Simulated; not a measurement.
# AlGe: atomisation energy in Python

How much energy holds AlGe together? Wanted for AlGe: an atomisation energy.

Program: an electronic-structure code through its Python package. Level of theory: CCSD(T)/def2-TZVP. These are calculated values, not measurements.

## (1) The structure

Bond lengths: Al1–Ge2 2.355 Å.

No structure file is read: the coordinates are typed or built in the script.

## (2) Script

File tae.py:

```python
"""Energy to split AlGe into its atoms."""

from collections import Counter

import dft as az


def single_point(molecule, charge=0, unpaired=0):
    calc = (
        molecule.calculation()
        .basis(gaussian="def2-TZVP")
        .correlation("ccsd_t")
    )
    if charge:
        calc = calc.charge(charge)
    if unpaired:
        calc = calc.spin("collinear", total=unpaired)
    return calc.run().report["free_energy_ev"]


def main() -> None:
    system = (
        az.Crystal.molecule()
        .atom("Al", (0.0, 0.0, 0.0))
        .atom("Ge", (0.0, 0.0, 2.355))
    )

    # Hund ground states
    unpaired = {"Al": 1, "Ge": 2}
    counts = Counter(site.symbol for site in system.cartesian_sites)
    atom_energy = {s: single_point(az.Crystal.molecule().atom(s, (0, 0, 0)), 0, unpaired[s]) for s in counts}
    whole = single_point(system, 0, 3)
    for s, e in atom_energy.items():
        print(f"{s:2s} x{counts[s]}  {e:14.5f} eV")
    print(f"AlGe: {whole:.5f} eV")
    split = sum(counts[s] * e for s, e in atom_energy.items()) - whole
    print(f"atomisation energy (no zero-point term): {split:.3f} eV, {split / sum(counts.values()):.3f} eV an atom")


if __name__ == "__main__":
    main()
```

## (3) The input behind the calls

The engine receives this input (first run):

```yaml
crystal:
  periodic: [false, false, false]
  atoms:
    - { symbol: Al, position_ang: [0.0, 0.0, 0.0] }
basis:
  gaussian:
    orbitals: def2-TZVP
magnetization:
  spin_polarized: true
  initial_magnetization: 1.0
correlation:
  method: ccsd_t
```

## (4) Launch

Launch:

```console
$ python tae.py
```

Output:

```text
Al x1     -6583.13737 eV
Ge x1    -56477.67202 eV
AlGe: -63063.14049 eV
atomisation energy (no zero-point term): 2.331 eV, 1.166 eV an atom
```

Run time: 17 s. Hardware: 1 thread of Arm Neoverse V2, shared host; peak memory 0.35 GiB.

## (5) What changed from run to run

The engine's inputs for the other runs:

Run 2, against run 1:

```diff
@@ -4 +4 @@
-    - { symbol: Al, position_ang: [0.0, 0.0, 0.0] }
+    - { symbol: Ge, position_ang: [0.0, 0.0, 0.0] }
@@ -10 +10 @@
-  initial_magnetization: 1.0
+  initial_magnetization: 2.0
```

Run 3, against run 1:

```diff
@@ -4,0 +5 @@
+    - { symbol: Ge, position_ang: [0.0, 0.0, 2.355] }
@@ -10 +11 @@
-  initial_magnetization: 1.0
+  initial_magnetization: 3.0
```

Lines on the test bed's own set-up are left out of the output.

## (6) The engine's runs

The 3 runs, in the order started:

```
run  system  unpaired or total moment  energy (eV)  <S²>  iterations in all  CPU time (s)
  1      Al                         1   -6583.1374  0.77                 93          0.34
  2      Ge                         2  -56477.6720  2.01                 82           1.1
  3    AlGe                         3  -63063.1405  3.77                307            16
```

Totals carry meaning only in balanced differences at one level of theory.

## (7) Outcome

```
                         quantity     value
atomisation energy, no zero point  2.331 eV
                    runs compared         3
```

In words: Zero-point motion and spin-orbit terms of the atoms are left out, and both would lower it. 2.331 eV from the electronic energies, without the zero-point term. Caveats:
- The geometry is a force-field or estimated start, not a minimum of this method, and the basis set is short of its limit. All parts are taken at fixed geometry, without zero-point energy.
- The species is open-shell (spin multiplicity 4).
- The spin state was assumed, and another may lie lower.
